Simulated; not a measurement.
# B (fcc type): how the settings move a relaxation

Aim: see which settings change the result for B (fcc type), by how much, and at what cost.

Computed with an electronic-structure code (reference: DFT, PBE, PAW with the program's default frozen-core files, scalar-relativistic, unless a step's input says otherwise).

1 further run of the same task is left out (it didn't finish).

## Step 1: The starting structure

The structure is cubic, space group Fm-3m (No. 225). Conventional cell: a = 2.962 Å, b = 2.962 Å, c = 2.962 Å, α = 90.00°, β = 90.00°, γ = 90.00°. B (site symmetry m-3m) has 12 B at 2.09 Å as nearest neighbours.

Structure file:

```cif
data_structure
_symmetry_space_group_name_H-M 'Fm-3m'
_symmetry_Int_Tables_number 225
_cell_length_a 2.9625
_cell_length_b 2.9625
_cell_length_c 2.9625
_cell_angle_alpha 90.000
_cell_angle_beta 90.000
_cell_angle_gamma 90.000
_cell_volume 26.00
loop_
_atom_site_label
_atom_site_type_symbol
_atom_site_symmetry_multiplicity
_atom_site_Wyckoff_symbol
_atom_site_fract_x
_atom_site_fract_y
_atom_site_fract_z
_atom_site_occupancy
B1 B 4 a 0.00000 0.00000 0.00000 1
```

## Step 2: The reference run

Input file input.yaml:

```yaml
crystal:
  lattice:
    - [0.0, 1.4812480342, 1.4812480342]
    - [1.4812480342, 0.0, 1.4812480342]
    - [1.4812480342, 1.4812480342, 0.0]
  atoms:
    - { symbol: B, position: [0.0, 0.0, 0.0] }
kpoints:
  mp_grid: { grid: [24, 24, 24] }
scf:
  occupations: { method: fermi_dirac, width: 0.05 }
hamiltonian:
  xc: pbe
  pseudopotentials: { kind: paw }
output:
  forces: true
  stress: true
  write_density: true
  write_potential: true
  elf: true
  volumetric_format: npy
relax:
  f_tol: 0.005
  max_steps: 40
  cell: {}
```

Run with:

```
> dft run input.yaml --threads 1 --pin off --max-ram 2048MiB --backend cpu --events-out ev --progress --plain --runs-dir out
```

From the output:

```text
[...]
Basis set: ecut = 420 eV, 137 PW (Γ), exchange–correlation on 30×30×30 points (8 copies of the dense FFT grid, shifted against one another)
[...]
k-points: 413 of 13824
[...]
SCF iter   1: F=—  HF=-154.512801 eV  |F-HF|=—  |Δ(HF+E_count)|=         —  Δρ=2.49e-3  dr2=1.56e-4  ethr=1.77e-3  ⟨swp⟩=4.5  Hψ=18467  notcnv=0
preconditioner: auto → none  [metal: Δε(μ)=0.024 eV  Ē_g=22.683 eV  σ=0.050 eV  W_gap=0.12  n_scr=0 (ndim 8)  ℏωp=25.2 eV  f_vac=0.000  D(μ)=0.27/eV (n_scr^D=0)]
SCF iter   2: F=—  HF=-154.512801 eV  |F-HF|=—  |Δ(HF+E_count)|=   3.16e-7  Δρ=1.16e-3  dr2=3.09e-5  ethr=5.19e-6  ⟨swp⟩=1.0  Hψ=5794  notcnv=0
[...]
relax step   1: F+E_penalty+E_count = -154.51281958 eV  Δ(F+E_penalty+E_count) = +0.000e0 eV  max|allowed force component| = 0.000e0 eV/Å  Δτ_max = 0.0000 Å  P = -22.181 GPa  Ω = 6.500 Å³  (6 SCF iters, accepted)
[...]
Basis set: ecut = 420 eV, 113 PW (Γ), exchange–correlation on 30×30×30 points (8 copies of the dense FFT grid, shifted against one another)
[...]
relax step   2: F+E_penalty+E_count = -154.54880383 eV  Δ(F+E_penalty+E_count) = -3.598e-2 eV  max|allowed force component| = 0.000e0 eV/Å  Δτ_max = 0.0000 Å  P = -11.353 GPa  Ω = 6.167 Å³  energy of the carried Pulay correction = +6.600e-4 eV  (4 SCF iters, d
[...]
relax step   3: F+E_penalty+E_count = -154.55935547 eV  Δ(F+E_penalty+E_count) = -1.055e-2 eV  max|allowed force component| = 0.000e0 eV/Å  Δτ_max = 0.0000 Å  P = +1.810 GPa  Ω = 5.853 Å³  energy of the carried Pulay correction = +1.315e-3 eV  (4 SCF iters, dr
[...]
relax step   4: F+E_penalty+E_count = -154.55948406 eV  Δ(F+E_penalty+E_count) = -1.286e-4 eV  max|allowed force component| = 0.000e0 eV/Å  Δτ_max = 0.0000 Å  P = -0.117 GPa  Ω = 5.894 Å³  energy of the carried Pulay correction = +1.227e-3 eV  (3 SCF iters, dr
[...]
relax step   5: F+E_penalty+E_count = -154.55949034 eV  Δ(F+E_penalty+E_count) = -6.286e-6 eV  max|allowed force component| = 0.000e0 eV/Å  Δτ_max = 0.0000 Å  P = -0.001 GPa  Ω = 5.892 Å³  energy of the carried Pulay correction = +1.233e-3 eV  (2 SCF iters, dr
[...]
relax step   6: F+E_penalty+E_count = -154.55878717 eV  Δ(F+E_penalty+E_count) = +7.032e-4 eV  max|allowed force component| = 0.000e0 eV/Å  Δτ_max = 0.0000 Å  P = -0.258 GPa  Ω = 5.892 Å³  stress off target by 2.58e-1 GPa  SCF on the basis re-selected at this 
[...]
relax step   7: F+E_penalty+E_count = -154.55880032 eV  Δ(F+E_penalty+E_count) = -1.314e-5 eV  max|allowed force component| = 0.000e0 eV/Å  Δτ_max = 0.0000 Å  P = +0.000 GPa  Ω = 5.886 Å³  energy of the carried Pulay correction = +8.619e-6 eV  (2 SCF iters, dr
[...]
SCF iter   2: F=—  HF=-154.558792 eV  |F-HF|=—  |Δ(HF+E_count)|=   6.51e-7  Δρ=1.45e-5  dr2=5.45e-9  ethr=7.72e-10  ⟨swp⟩=1.0  Hψ=2478  notcnv=0
SCF iter   3: F=-154.558792 eV  HF=-154.558792 eV  |F-HF|=4.55e-13  |Δ(HF+E_count)|=   1.32e-9  Δρ=2.97e-7  dr2=1.98e-12  ethr=1.00e-12  ⟨swp⟩=4.0  Hψ=8052  notcnv=0
[...]
relax step   8: F+E_penalty+E_count = -154.55879233 eV  Δ(F+E_penalty+E_count) = +7.982e-6 eV  max|allowed force component| = 0.000e0 eV/Å  Δτ_max = 0.0000 Å  P = -0.000 GPa  Ω = 5.886 Å³  stress off target by 2.62e-4 GPa  SCF on the basis re-selected at this 
[...]
SCF converged after 3 iterations
Free energy (F): -154.558792 eV
[...]
E sigma→0 (E₀):  -154.557760 eV
[...]
Fermi energy:    14.464606 eV
[...]
  P = ⅓ Tr σ = -0.0003 GPa (-0.003 kbar)
[...]
--- Relaxed structure (6 steps of the walk, 6 accepted, 2 SCFs on fresh bases) ---
[...]
```

Run time: 12 s. Hardware: 1 thread of Arm Neoverse V1, shared host; peak memory 0.28 GiB.

## Step 3: Changed: xc lda, xc_grid 4

Changes to input.yaml since step 2:

```diff
@@ -12,3 +12,3 @@
 hamiltonian:
-  xc: pbe
+  xc: lda
   pseudopotentials: { kind: paw }
@@ -17,6 +17,2 @@
   stress: true
-  write_density: true
-  write_potential: true
-  elf: true
-  volumetric_format: npy
 relax:
@@ -25 +21,3 @@
   cell: {}
+basis:
+  xc_grid: 4
```

Run with:

```
> dft run input.yaml --threads 1 --pin off --max-ram 2048MiB --backend cpu --events-out ev --progress --plain --runs-dir out
```

Output:

```text
Engine: dft
Pseudopotentials: kind: paw
Pseudopotential: B, paw, valence charge 3, recommended cutoff 420 eV (normal)
Functional definition: SPW92
  exchange = slater_x
  correlation = pw_c
Crystal: 1 atoms, lattice volume = 6.500 Å³
Basis set: ecut = 420 eV, 137 PW (Γ), exchange–correlation on 60×60×60 points (64 copies of the dense FFT grid, shifted against one another)
Bands: 6, of which v1, the nominal top of the filled ones, is band 2 counted from 1 (1 counted from 0)
Symmetry: 48 space group operations
Space group: Fm-3m (ITA 225), of the structure as read, at distance tolerance 1.9e-5 Å
k-points: 413 of 13824
Non-local potential: B, projectors of the file, l = 0: 2, l = 1: 2, l = 2: 1
PAW form: soft (Blöchl's): semilocal exchange-correlation on the pseudo side does not see the compensation charge
PAW frozen core: B, regenerated for the run's functional, and the local potential with it (the file was generated under x = pbe(κ = 0.804, μ = 0.2195149727645171), c = pbe(β = 0.06672455060314922))
PAW one-centre angular grid: B, 110 points (default); XC on 64 Gauss nodes
Initial density: superposition of atomic densities (neutral atoms: chi_scale 0, normalization atom), corrected by the library's trained network
Initial wavefunctions: pseudopotential atomic-orbital guess
Functional: x = slater, c = lda
SCF iter   1: F=—  HF=-148.339590 eV  |F-HF|=—  |Δ(HF+E_count)|=         —  Δρ=5.10e-3  dr2=9.19e-4  ethr=1.77e-3  ⟨swp⟩=4.6  Hψ=18560  notcnv=0
preconditioner: auto → none  [metal: Δε(μ)=0.031 eV  Ē_g=22.583 eV  σ=0.050 eV  W_gap=0.15  n_scr=0 (ndim 8)  ℏωp=25.2 eV  f_vac=0.000  D(μ)=0.27/eV (n_scr^D=0)]
SCF iter   2: F=—  HF=-148.339225 eV  |F-HF|=—  |Δ(HF+E_count)|=   3.64e-4  Δρ=2.19e-3  dr2=1.58e-4  ethr=3.06e-5  ⟨swp⟩=1.0  Hψ=5782  notcnv=0
SCF iter   3: F=—  HF=-148.339164 eV  |F-HF|=—  |Δ(HF+E_count)|=   6.11e-5  Δρ=1.41e-4  dr2=4.27e-7  ethr=5.26e-6  ⟨swp⟩=2.0  Hψ=2873  notcnv=0
SCF iter   4: F=—  HF=-148.339165 eV  |F-HF|=—  |Δ(HF+E_count)|=   4.57e-7  Δρ=1.44e-5  dr2=6.84e-9  ethr=1.42e-8  ⟨swp⟩=1.1  Hψ=2355  notcnv=0
iter 5 did not close the SCF: its close was put off for the readings that it lacked (scf_convergence_deferred on its scf_iter line)
SCF iter   5: F=-148.339165 eV  HF=-148.339165 eV  |F-HF|=4.03e-11  |Δ(HF+E_count)|=   1.33e-9  Δρ=1.84e-6  dr2=1.40e-10  ethr=2.28e-10  ⟨swp⟩=1.4  Hψ=2504  notcnv=0
SCF iter   6: F=-148.339165 eV  HF=-148.339165 eV  |F-HF|=5.68e-14  |Δ(HF+E_count)|=  3.56e-11  Δρ=6.60e-8  dr2=1.35e-13  ethr=4.67e-12  ⟨swp⟩=1.0  Hψ=5922  notcnv=0
SCF 1 converged in 6 iterations: F = -148.339165 eV  dr2 = 1.35e-13
relax step   1: F+E_penalty+E_count = -148.33916489 eV  Δ(F+E_penalty+E_count) = +0.000e0 eV  max|allowed force component| = 0.000e0 eV/Å  Δτ_max = 0.0000 Å  P = -29.794 GPa  Ω = 6.500 Å³  (6 SCF iters, dr2 threshold 1.00e-7 eV, accepted)
Crystal: 1 atoms, lattice volume = 6.056 Å³
Basis set: ecut = 420 eV, 113 PW (Γ), exchange–correlation on 60×60×60 points (64 copies of the dense FFT grid, shifted against one another)
Initial density: handed on by an earlier stage of this run
Initial wavefunctions: those handed on with the density
iter 1 solved again at ethr=2.01e-5 eV; its pass at ethr=3.10e-3 eV (dr2=6.04e-4 eV) is discarded
SCF iter   1: F=—  HF=-148.404607 eV  |F-HF|=—  |Δ(HF+E_count)|=         —  Δρ=4.44e-3  dr2=6.09e-4  ethr=2.01e-5  ⟨swp⟩=1.0  Hψ=23029  notcnv=0
preconditioner: auto → none  [metal: Δε(μ)=0.056 eV  Ē_g=23.743 eV  σ=0.050 eV  W_gap=0.27  n_scr=0 (ndim 8)  ℏωp=26.1 eV  f_vac=0.000  D(μ)=0.24/eV (n_scr^D=0)]
SCF iter   2: F=—  HF=-148.404390 eV  |F-HF|=—  |Δ(HF+E_count)|=   2.17e-4  Δρ=2.08e-3  dr2=1.29e-4  ethr=2.01e-5  ⟨swp⟩=1.0  Hψ=2478  notcnv=0
SCF iter   3: F=—  HF=-148.404332 eV  |F-HF|=—  |Δ(HF+E_count)|=   5.79e-5  Δρ=6.15e-5  dr2=9.36e-8  ethr=4.31e-6  ⟨swp⟩=1.0  Hψ=2486  notcnv=0
SCF iter   4: F=—  HF=-148.404332 eV  |F-HF|=—  |Δ(HF+E_count)|=   1.55e-7  Δρ=3.59e-6  dr2=1.72e-10  ethr=3.12e-9  ⟨swp⟩=2.1  Hψ=7378  notcnv=0
SCF iter   5: F=-148.404332 eV  HF=-148.404332 eV  |F-HF|=1.99e-13  |Δ(HF+E_count)|=  4.01e-11  Δρ=2.42e-7  dr2=8.53e-13  ethr=5.72e-12  ⟨swp⟩=1.0  Hψ=6205  notcnv=0
SCF 2 converged in 5 iterations: F = -148.404332 eV  dr2 = 8.53e-13
relax step   2: F+E_penalty+E_count = -148.40433203 eV  Δ(F+E_penalty+E_count) = -6.517e-2 eV  max|allowed force component| = 0.000e0 eV/Å  Δτ_max = 0.0000 Å  P = -15.690 GPa  Ω = 6.056 Å³  energy of the carried Pulay correction = +8.767e-4 eV  (5 SCF iters, dr2 threshold 1.00e-7 eV, accepted)
Crystal: 1 atoms, lattice volume = 5.628 Å³
iter 1 solved again at ethr=2.08e-5 eV; its pass at ethr=3.10e-3 eV (dr2=6.23e-4 eV) is discarded
SCF iter   1: F=—  HF=-148.422837 eV  |F-HF|=—  |Δ(HF+E_count)|=         —  Δρ=4.88e-3  dr2=6.28e-4  ethr=2.08e-5  ⟨swp⟩=1.0  Hψ=23112  notcnv=0
preconditioner: auto → none  [metal: Δε(μ)=0.034 eV  Ē_g=25.007 eV  σ=0.050 eV  W_gap=0.17  n_scr=0 (ndim 8)  ℏωp=27.1 eV  f_vac=0.000  D(μ)=0.20/eV (n_scr^D=0)]
SCF iter   2: F=—  HF=-148.422593 eV  |F-HF|=—  |Δ(HF+E_count)|=   2.43e-4  Δρ=2.30e-3  dr2=1.35e-4  ethr=2.08e-5  ⟨swp⟩=1.0  Hψ=2478  notcnv=0
SCF iter   3: F=—  HF=-148.422526 eV  |F-HF|=—  |Δ(HF+E_count)|=   6.72e-5  Δρ=6.33e-5  dr2=8.73e-8  ethr=4.49e-6  ⟨swp⟩=1.0  Hψ=2482  notcnv=0
SCF iter   4: F=—  HF=-148.422526 eV  |F-HF|=—  |Δ(HF+E_count)|=   2.24e-7  Δρ=4.58e-6  dr2=2.40e-10  ethr=2.91e-9  ⟨swp⟩=2.1  Hψ=7391  notcnv=0
SCF iter   5: F=-148.422526 eV  HF=-148.422526 eV  |F-HF|=3.13e-13  |Δ(HF+E_count)|=  6.61e-11  Δρ=2.93e-7  dr2=1.08e-12  ethr=7.99e-12  ⟨swp⟩=1.0  Hψ=6201  notcnv=0
SCF 3 converged in 5 iterations: F = -148.422526 eV  dr2 = 1.08e-12
relax step   3: F+E_penalty+E_count = -148.42252592 eV  Δ(F+E_penalty+E_count) = -1.819e-2 eV  max|allowed force component| = 0.000e0 eV/Å  Δτ_max = 0.0000 Å  P = +3.893 GPa  Ω = 5.628 Å³  energy of the carried Pulay correction = +1.781e-3 eV  (5 SCF iters, dr2 threshold 1.00e-7 eV, accepted)
Crystal: 1 atoms, lattice volume = 5.704 Å³
iter 1 solved again at ethr=7.29e-7 eV; its pass at ethr=3.10e-3 eV (dr2=2.19e-5 eV) is discarded
SCF iter   1: F=—  HF=-148.423260 eV  |F-HF|=—  |Δ(HF+E_count)|=         —  Δρ=9.09e-4  dr2=2.19e-5  ethr=7.29e-7  ⟨swp⟩=1.0  Hψ=21420  notcnv=0
preconditioner: auto → none  [metal: Δε(μ)=0.048 eV  Ē_g=24.776 eV  σ=0.050 eV  W_gap=0.23  n_scr=0 (ndim 8)  ℏωp=26.9 eV  f_vac=0.000  D(μ)=0.20/eV (n_scr^D=0)]
SCF iter   2: F=—  HF=-148.423252 eV  |F-HF|=—  |Δ(HF+E_count)|=   8.25e-6  Δρ=4.30e-4  dr2=4.73e-6  ethr=7.29e-7  ⟨swp⟩=1.0  Hψ=2478  notcnv=0
SCF iter   3: F=-148.423249 eV  HF=-148.423249 eV  |F-HF|=1.46e-9  |Δ(HF+E_count)|=   2.31e-6  Δρ=1.23e-5  dr2=3.20e-9  ethr=3.33e-9  ⟨swp⟩=3.0  Hψ=7420  notcnv=0
SCF 4 converged in 3 iterations: F = -148.423249 eV  dr2 = 3.20e-9
relax step   4: F+E_penalty+E_count = -148.42324920 eV  Δ(F+E_penalty+E_count) = -7.233e-4 eV  max|allowed force component| = 0.000e0 eV/Å  Δτ_max = 0.0000 Å  P = -0.093 GPa  Ω = 5.704 Å³  energy of the carried Pulay correction = +1.616e-3 eV  (3 SCF iters, dr2 threshold 1.00e-7 eV, accepted)
Crystal: 1 atoms, lattice volume = 5.702 Å³
iter 1 solved again at ethr=5.52e-10 eV; its pass at ethr=3.10e-3 eV (dr2=1.66e-8 eV) is discarded
SCF iter   1: F=—  HF=-148.423254 eV  |F-HF|=—  |Δ(HF+E_count)|=         —  Δρ=2.22e-5  dr2=1.66e-8  ethr=5.52e-10  ⟨swp⟩=1.0  Hψ=21140  notcnv=0
preconditioner: auto → none  [metal: Δε(μ)=0.048 eV  Ē_g=24.781 eV  σ=0.050 eV  W_gap=0.23  n_scr=0 (ndim 8)  ℏωp=26.9 eV  f_vac=0.000  D(μ)=0.20/eV (n_scr^D=0)]
SCF iter   2: F=-148.423254 eV  HF=-148.423254 eV  |F-HF|=1.81e-9  |Δ(HF+E_count)|=   6.58e-9  Δρ=9.91e-6  dr2=3.30e-9  ethr=5.52e-10  ⟨swp⟩=3.0  Hψ=4942  notcnv=0
SCF 5 converged in 2 iterations: F = -148.423254 eV  dr2 = 3.30e-9
relax step   5: F+E_penalty+E_count = -148.42325359 eV  Δ(F+E_penalty+E_count) = -4.392e-6 eV  max|allowed force component| = 0.000e0 eV/Å  Δτ_max = 0.0000 Å  P = -0.002 GPa  Ω = 5.702 Å³  energy of the carried Pulay correction = +1.620e-3 eV  (2 SCF iters, dr2 threshold 2.16e-8 eV, accepted)
Initial wavefunctions: pseudopotential atomic-orbital guess (no wavefunctions were taken with the density)
iter 1 solved again at ethr=3.31e-8 eV; its pass at ethr=3.10e-3 eV (dr2=9.93e-7 eV) is discarded
SCF iter   1: F=—  HF=-148.422493 eV  |F-HF|=—  |Δ(HF+E_count)|=         —  Δρ=2.65e-4  dr2=3.64e-7  ethr=3.31e-8  ⟨swp⟩=2.1  Hψ=25115  notcnv=0
preconditioner: auto → none  [metal: Δε(μ)=0.048 eV  Ē_g=24.782 eV  σ=0.050 eV  W_gap=0.23  n_scr=0 (ndim 8)  ℏωp=26.9 eV  f_vac=0.000  D(μ)=0.20/eV (n_scr^D=0)]
SCF iter   2: F=—  HF=-148.422494 eV  |F-HF|=—  |Δ(HF+E_count)|=   8.46e-7  Δρ=1.34e-4  dr2=9.31e-8  ethr=1.21e-8  ⟨swp⟩=1.0  Hψ=2478  notcnv=0
SCF iter   3: F=—  HF=-148.422494 eV  |F-HF|=—  |Δ(HF+E_count)|=   2.90e-7  Δρ=5.69e-7  dr2=6.00e-12  ethr=3.10e-9  ⟨swp⟩=1.4  Hψ=2671  notcnv=0
SCF iter   4: F=-148.422494 eV  HF=-148.422494 eV  |F-HF|=5.68e-14  |Δ(HF+E_count)|=  1.26e-10  Δρ=9.56e-8  dr2=2.05e-13  ethr=1.00e-12  ⟨swp⟩=3.0  Hψ=7810  notcnv=0
SCF 6 converged in 4 iterations: F = -148.422494 eV  dr2 = 2.05e-13
relax step   6: F+E_penalty+E_count = -148.42249385 eV  Δ(F+E_penalty+E_count) = +7.597e-4 eV  max|allowed force component| = 0.000e0 eV/Å  Δτ_max = 0.0000 Å  P = -0.297 GPa  Ω = 5.702 Å³  stress off target by 2.97e-1 GPa  SCF on the basis re-selected at this cell (its energy is not comparable with the rows above)  (4 SCF iters)
basis re-selected at this cell: Δ(F+E_penalty+E_count) = +7.597e-4 eV, ΔP = -0.295 GPa vs the last step (what re-selecting the basis moved, of the pressure what is left beyond the Pulay correction that the steps carried, after the strain that the cell walked since its last selection, with what the two solves' SCF thresholds leave and, on support functions, any second-order correction that the steps lacked; it is no measure of the basis error at this ecutwfc). This SCF's stress stands 2.97e-1 GPa from its target on what of the cell is left free (relax.cell.stress_tol is 5.00e-2 GPa) and its largest allowed force component is 0.00e0 eV/Å (relax.f_tol is 5.00e-3 eV/Å): not within both, so this SCF does not close the relaxation
Crystal: 1 atoms, lattice volume = 5.696 Å³
iter 1 solved again at ethr=4.23e-9 eV; its pass at ethr=3.10e-3 eV (dr2=1.27e-7 eV) is discarded
SCF iter   1: F=—  HF=-148.422509 eV  |F-HF|=—  |Δ(HF+E_count)|=         —  Δρ=6.90e-5  dr2=1.27e-7  ethr=4.23e-9  ⟨swp⟩=1.0  Hψ=21022  notcnv=0
preconditioner: auto → none  [metal: Δε(μ)=0.047 eV  Ē_g=24.800 eV  σ=0.050 eV  W_gap=0.23  n_scr=0 (ndim 8)  ℏωp=26.9 eV  f_vac=0.000  D(μ)=0.20/eV (n_scr^D=0)]
SCF iter   2: F=-148.422508 eV  HF=-148.422509 eV  |F-HF|=1.43e-8  |Δ(HF+E_count)|=   4.82e-8  Δρ=3.26e-5  dr2=2.74e-8  ethr=3.33e-9  ⟨swp⟩=2.0  Hψ=6803  notcnv=0
SCF 7 converged in 2 iterations: F = -148.422508 eV  dr2 = 2.74e-8
relax step   7: F+E_penalty+E_count = -148.42250850 eV  Δ(F+E_penalty+E_count) = -1.464e-5 eV  max|allowed force component| = 0.000e0 eV/Å  Δτ_max = 0.0000 Å  P = +0.001 GPa  Ω = 5.696 Å³  energy of the carried Pulay correction = +9.285e-6 eV  (2 SCF iters, dr2 threshold 1.00e-7 eV, accepted)
iter 1 solved again at ethr=2.99e-8 eV; its pass at ethr=3.10e-3 eV (dr2=8.98e-7 eV) is discarded
SCF iter   1: F=—  HF=-148.422501 eV  |F-HF|=—  |Δ(HF+E_count)|=         —  Δρ=3.30e-5  dr2=2.74e-8  ethr=2.99e-8  ⟨swp⟩=2.1  Hψ=25134  notcnv=0
SCF iter   2: F=—  HF=-148.422501 eV  |F-HF|=—  |Δ(HF+E_count)|=   1.07e-8  Δρ=1.59e-5  dr2=6.11e-9  ethr=9.12e-10  ⟨swp⟩=1.0  Hψ=2478  notcnv=0
SCF iter   3: F=—  HF=-148.422501 eV  |F-HF|=—  |Δ(HF+E_count)|=   2.93e-9  Δρ=3.80e-7  dr2=3.64e-12  ethr=2.04e-10  ⟨swp⟩=1.0  Hψ=2478  notcnv=0
SCF iter   4: F=-148.422501 eV  HF=-148.422501 eV  |F-HF|=8.53e-14  |Δ(HF+E_count)|=  9.61e-12  Δρ=7.83e-8  dr2=1.77e-13  ethr=1.00e-12  ⟨swp⟩=2.6  Hψ=7742  notcnv=0
SCF 8 converged in 4 iterations: F = -148.422501 eV  dr2 = 1.77e-13
relax step   8: F+E_penalty+E_count = -148.42250076 eV  Δ(F+E_penalty+E_count) = +7.740e-6 eV  max|allowed force component| = 0.000e0 eV/Å  Δτ_max = 0.0000 Å  P = +0.001 GPa  Ω = 5.696 Å³  stress off target by 6.65e-4 GPa  SCF on the basis re-selected at this cell (its energy is not comparable with the rows above)  (4 SCF iters)
basis re-selected at this cell: Δ(F+E_penalty+E_count) = +7.740e-6 eV, ΔP = +0.000 GPa vs the last step (what re-selecting the basis moved, of the pressure what is left beyond the Pulay correction that the steps carried, after the strain that the cell walked since its last selection, with what the two solves' SCF thresholds leave and, on support functions, any second-order correction that the steps lacked; it is no measure of the basis error at this ecutwfc). This SCF's stress stands 6.65e-4 GPa from its target on what of the cell is left free (relax.cell.stress_tol is 5.00e-2 GPa) and its largest allowed force component is 0.00e0 eV/Å (relax.f_tol is 5.00e-3 eV/Å): within both
SCF converged after 4 iterations
Free energy (F): -148.422501 eV
Harris-Foulkes:  -148.422501 eV  (|F-HF|=8.53e-14)
Internal energy: -148.420785 eV  (E = F + TS)
E sigma→0 (E₀):  -148.421643 eV
Entropy (-TS):   -0.001716 eV (-1.716 meV/atom)
Fermi energy:    14.843217 eV
--- Per-component energies (eV) ---
  E_band       = 19.688526
  E_kinetic    = 50.058313
  E_local      = -0.679726  (includes V_loc(G=0)·N_el)
  E_nonlocal   = 11.775362
  E_hartree    = 0.252885
  E_xc         = -32.715332
  E_vxc        = -39.046405  (∫ρ·V_xc dr)
  E_paw        = -72.361269  (= ΣΔE_a)
  E_vpaw       = -2.924786  (= ΣTr[D̂ρ^β])
  E_aug_tail   = -0.000002  (compensation charges beyond the density's cutoff)
  E_ewald      = -104.796850
  E_core_change = 0.045834  (= ΣΔE_core)
  E_smearing   = -0.001716  (= −TS)
  E_closure    = 0.000000  (closes the sum)
  Σ components = -148.422501   (vs F -148.422501, Δ=0.00e0)
--- Forces (eV/Å), atoms counted from 1 ---
  atom   1  B      0.00000000    -0.00000000     0.00000000
  max |Σ_I F_I| component: 1.16e-33 eV/Å
--- Stress (GPa, compression-positive) ---
        0.000665       0.000000       0.000000
        0.000000       0.000665       0.000000
        0.000000       0.000000       0.000665
  P = ⅓ Tr σ = 0.0007 GPa (0.007 kbar)
--- Relaxed structure (6 steps of the walk, 6 accepted, 2 SCFs on fresh bases) ---
  F+E_penalty+E_count = -148.42250076 eV   max|allowed force component| = 0.000e0 eV/Å   (the final SCF, on the basis selected at the relaxed cell)
  cell:  # Å, volume = 5.6960 Å³
    - [1.544298416555847e-33, 1.4174650631921402, 1.4174650631921402]
    - [1.4174650631921402, -1.0090423263041295e-33, 1.4174650631921402]
    - [1.4174650631921402, 1.4174650631921402, 7.643487937619837e-34]
  atoms:
    - { symbol: B, position: [0.0, 0.0, 0.0] }
```

Wall time 10 s (1 thread of Arm Neoverse V1, shared host); peak memory 0.28 GiB.

Total energies don't compare across a change of functional; the final volume goes from 5.89 to 5.70 Å³. The numerical grids changed too.

## Step 4: Comparison

| run | ending | energy change | pressure (GPa) | gap (eV) | force (eV/Å) | cycles | time |
| --- | --- | --- | --- | --- | --- | --- | --- |
| reference | converged | - | 0.0 | 0.00 | 0.00 | 28 | 12 s |
| 1: xc lda, xc_grid 4 | converged | not comparable | 0.0 | 0.00 | 0.00 | 31 | 10 s |

Times don't compare one to one where runs were asked for different outputs or read a saved state (see the inputs); cycles may leave out searches for a lower state.

**Reading.** After a change of functional the difference of the totals has no physical meaning; the final volume goes from 5.89 to 5.70 Å³. The numerical grids changed too.
